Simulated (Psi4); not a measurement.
# SnGeH6 (SMILES [GeH3][SnH3]) at r2SCAN/def2-SVP (core potential)

What is the vertical singlet–triplet gap of SnGeH6 at r2SCAN/def2-SVP (core potential)? 

Program for the calculation: Psi4 1.11.

## (1) The structure to begin with

SnGeH6 has 8 atoms, charge 0, and is taken as a singlet. As SMILES, `[GeH3][SnH3]`. The coordinates come from a PBE0-D4/def2-TZVP relaxation.

Bond lengths: Ge1–Sn2 2.595 Å, Ge1–H3 1.538 Å, Ge1–H4 1.538 Å, Ge1–H5 1.538 Å, Sn2–H6 1.707 Å, Sn2–H7 1.707 Å, Sn2–H8 1.707 Å. Some angles: Ge1–Sn2–H6 110.4°, Ge1–Sn2–H7 110.5°, Ge1–Sn2–H8 110.4°, Sn2–Ge1–H3 110.4°, Sn2–Ge1–H4 110.4°, Sn2–Ge1–H5 110.4°, H6–Sn2–H7 108.5°, H6–Sn2–H8 108.5°, H7–Sn2–H8 108.5°, H3–Ge1–H4 108.5°.

## (2) A single-point energy at r2SCAN/def2-SVP (core potential)

Input file input.inp:

```
memory 2200 mb

molecule {
  0 1
  Ge    -0.754100     0.285800    -1.041300
  Sn     0.751500    -0.290300     0.992300
  H     -1.830800     1.307300    -0.639500
  H     -1.453400    -0.978600    -1.567000
  H      0.087500     0.886500    -2.179300
  H     -0.187600    -0.932800     2.265200
  H      1.931000    -1.444200     0.553800
  H      1.547900     1.109100     1.560100
  symmetry c1
  no_reorient
  no_com
}

set globals {
  puream               true
  e_convergence        1e-09
  d_convergence        1e-08
  scf_type             pk
  dft_radial_points    99
  dft_spherical_points 590
}

e, wfn = energy('r2scan/def2-SVP', return_wfn=True)
oeprop(wfn, 'QUADRUPOLE', 'DIPOLE', 'LOWDIN_CHARGES', title='R2SCAN')
print_variables()
```

Run with:

```console
$ psi4 -n 1 input.inp input.out
```

input.out:

```text
[...]
    !!!  WARNING: ECP capability is in beta. Please check occupations closely.  !!!
[...]
  Running in c1 symmetry.
[...]
  Nuclear repulsion =  223.743526757569839
[...]
  Multiplicity = 1
[...]
  Nalpha       = 30
  Nbeta        = 30
[...]
    Number of basis functions: 88
[...]
   @RKS iter   1: -2293.04508340635903   -2.61475e+00   2.83330e-02 DIIS/ADIIS
[...]
   @RKS iter  12: -2294.68523883278613   -3.63798e-12   4.15876e-09 DIIS
[...]
    Orbital Energies [Eh]
    ---------------------
    Doubly Occupied:
       1A   -398.109350     2A    -49.576232     3A    -44.077808
       4A    -44.077369     5A    -44.077369     6A     -6.156645
       7A     -5.041073     8A     -4.310290     9A     -4.309200
      10A     -4.309200    11A     -3.380089    12A     -3.379273
      13A     -3.379273    14A     -1.121875    15A     -1.121874
      16A     -1.121129    17A     -1.119190    18A     -1.119190
      19A     -0.968430    20A     -0.968429    21A     -0.966634
      22A     -0.963733    23A     -0.963733    24A     -0.535858
      25A     -0.469277    26A     -0.325928    27A     -0.325921
      28A     -0.297321    29A     -0.297308    30A     -0.262231
[...]
  @RKS Final Energy: -2294.68523883278613
   => Energetics <=
    Nuclear Repulsion Energy =            223.7435267575698390
    One-Electron Energy =               -3720.9305271025164075
    Two-Electron Energy =                1301.8617560732341190
    DFT Exchange-Correlation Energy =     -99.3599945610733357
    Empirical Dispersion Energy =           0.0000000000000000
    VV10 Nonlocal Energy =                  0.0000000000000000
    Total Energy =                      -2294.6852388327861263
[...]
 Multipole Moments:
 ------------------------------------------------------------------------------------
     Multipole            Electronic (a.u.)      Nuclear  (a.u.)        Total (a.u.)
 ------------------------------------------------------------------------------------
 L = 1.  Multiply by 2.5417464519 to convert [e a0] to [Debye]
 Dipole X            :         14.1618860          -14.1797490           -0.0178630
 Dipole Y            :         -5.1073096            5.1141658            0.0068562
 Dipole Z            :         21.7028976          -21.7275041           -0.0246065
 Magnitude           :                                                    0.0311700
 L = 2.  Multiply by 1.3450342976 to convert [e a0^2] to [Debye ang]
 Quadrupole XX       :       -186.2404759          150.8906771          -35.3497988
 Quadrupole XY       :         48.2509991          -48.1620469            0.0889522
[...]
```

It took 21 s on 1 thread of AMD EPYC 9R45 (Zen 5), shared host; peak memory 1.4 GiB.

## (3) The triplet at the same level

Input file calc.py:

```python
import psi4

psi4.set_memory(2200000000)
psi4.set_num_threads(1)
psi4.set_output_file('run.log', False)

mol = psi4.geometry("""
0 3
Ge
Sn 1 2.595044
H 1 1.537592 2 110.42485
H 1 1.537559 3 108.49291 2 121.16591
H 1 1.537587 4 108.49129 3 -117.67577
H 2 1.707334 1 110.40578 4 -60.94657
H 2 1.707334 6 108.48995 1 -121.17789
H 2 1.707328 7 108.48876 6 117.66768
units angstrom
symmetry c1
""")

psi4.set_options({
    'basis': 'def2-SVP',
    'reference': 'uks',
    'puream': True,
    'e_convergence': 1e-09,
    'd_convergence': 1e-08,
    'scf_type': 'pk',
    'dft_radial_points': 99,
    'dft_spherical_points': 590,
    'maxiter': 100,
})

e_tot, wfn = psi4.energy('r2scan', molecule=mol, return_wfn=True)
psi4.oeprop(wfn, 'MULLIKEN_CHARGES', 'WIBERG_LOWDIN_INDICES', 'LOWDIN_CHARGES')
print(f'r2scan energy: {e_tot:.10f} Eh')
for k, v in sorted(psi4.core.scalar_variables().items()):
    print(f'{k:45s} {v:18.10f}')
```

Run with:

```console
$ python calc.py
```

run.log, shortened:

```text
[...]
    !!!  WARNING: ECP capability is in beta. Please check occupations closely.  !!!
[...]
  Running in c1 symmetry.
[...]
  Nuclear repulsion =  223.743507554451014
[...]
  Multiplicity = 3
[...]
  Nalpha       = 31
  Nbeta        = 29
[...]
    Number of basis functions: 88
[...]
   @UKS iter   1: -2292.65316117805014   -2.24705e+00   2.87030e-02 ADIIS/DIIS
[...]
   @UKS iter  19: -2294.46887307775523   -2.72848e-12   6.43064e-09 DIIS
[...]
   @S^2 Observed:                2.004686888E+00
[...]
  @UKS Final Energy: -2294.46887307775523
   => Energetics <=
    Nuclear Repulsion Energy =            223.7435075544510141
    One-Electron Energy =               -3719.8672550040037095
    Two-Electron Energy =                1301.0009861994064977
    DFT Exchange-Correlation Energy =     -99.3461118276090360
    Empirical Dispersion Energy =           0.0000000000000000
    VV10 Nonlocal Energy =                  0.0000000000000000
    Total Energy =                      -2294.4688730777552337
  UHF NO Occupations:
  HONO-2 :   29  A 1.9989283
  HONO-1 :   30  A 1.0000000
[...]
 Multipole Moments:
 ------------------------------------------------------------------------------------
     Multipole            Electronic (a.u.)      Nuclear  (a.u.)        Total (a.u.)
 ------------------------------------------------------------------------------------
 L = 1.  Multiply by 2.5417464519 to convert [e a0] to [Debye]
 Dipole X            :          0.0001938           -0.0006615           -0.0004677
 Dipole Y            :         -0.0011124            0.0014812            0.0003687
 Dipole Z            :         57.7175378          -58.1299800           -0.4124422
 Magnitude           :                                                    0.4124426
[...]
  Mulliken Charges: (a.u.)
   Center  Symbol    Alpha    Beta     Spin     Total
       1    GE    16.29059 15.53176  0.75883  0.17764
       2    SN    11.40807 10.50524  0.90283  0.08669
       3     H     0.53764  0.49280  0.04483 -0.03044
       4     H     0.53761  0.49281  0.04480 -0.03043
       5     H     0.53737  0.49289  0.04449 -0.03026
       6     H     0.56268  0.49495  0.06773 -0.05763
       7     H     0.56305  0.49475  0.06830 -0.05780
       8     H     0.56299  0.49479  0.06820 -0.05778
   Total alpha = 31.00000, Total beta = 29.00000, Total charge = -0.00000
[...]
```

The script printed:

```text
r2scan energy: -2294.4688730778 Eh
CURRENT ENERGY                                  -2294.4688730778
CURRENT REFERENCE ENERGY                        -2294.4688730778
DD SOLVATION ENERGY                                 0.0000000000
DFT FUNCTIONAL TOTAL ENERGY                     -2294.4688730778
DFT TOTAL ENERGY                                -2294.4688730778
DFT VV10 ENERGY                                     0.0000000000
DFT XC ENERGY                                     -99.3461118276
GRID ELECTRONS ALPHA                               30.9999998839
GRID ELECTRONS BETA                                28.9999999562
GRID ELECTRONS TOTAL                               59.9999998401
NUCLEAR REPULSION ENERGY                          223.7435075545
ONE-ELECTRON ENERGY                             -3719.8672550040
PCM POLARIZATION ENERGY                             0.0000000000
PE ENERGY                                           0.0000000000
SCF ITERATION ENERGY                            -2294.4688730778
SCF ITERATIONS                                     19.0000000000
SCF TOTAL ENERGY                                -2294.4688730778
TWO-ELECTRON ENERGY                              1301.0009861994
XC GRID RADIAL POINTS                              99.0000000000
XC GRID SPHERICAL POINTS                          590.0000000000
XC GRID TOTAL POINTS                           442817.0000000000
```

It took 50 s on 1 thread of AMD EPYC 9R45 (Zen 5), shared host; peak memory 1.4 GiB.

## (4) Outcome

Level: r2SCAN/def2-SVP (core potential).

| quantity | value |
| --- | --- |
| singlet: total energy | -2294.68524 Eh |
| singlet: dipole moment | 0.08 D |
| singlet: HOMO energy | -7.14 eV |
| singlet: LUMO energy | -0.43 eV |
| singlet: HOMO–LUMO gap | 6.71 eV |
| triplet: total energy | -2294.46887 Eh |
| triplet: dipole moment | 1.05 D |
| triplet: HOMO energy (highest over α and β) | -1.68 eV |
| triplet: ⟨S²⟩ | 2.005 |
| vertical energy of the triplet above the singlet | 5.888 eV |

At this shape the triplet lies 5.89 eV (136 kcal/mol) above the singlet. Mulliken charges (triplet) run from -0.06 on H7 to +0.18 on Ge1.
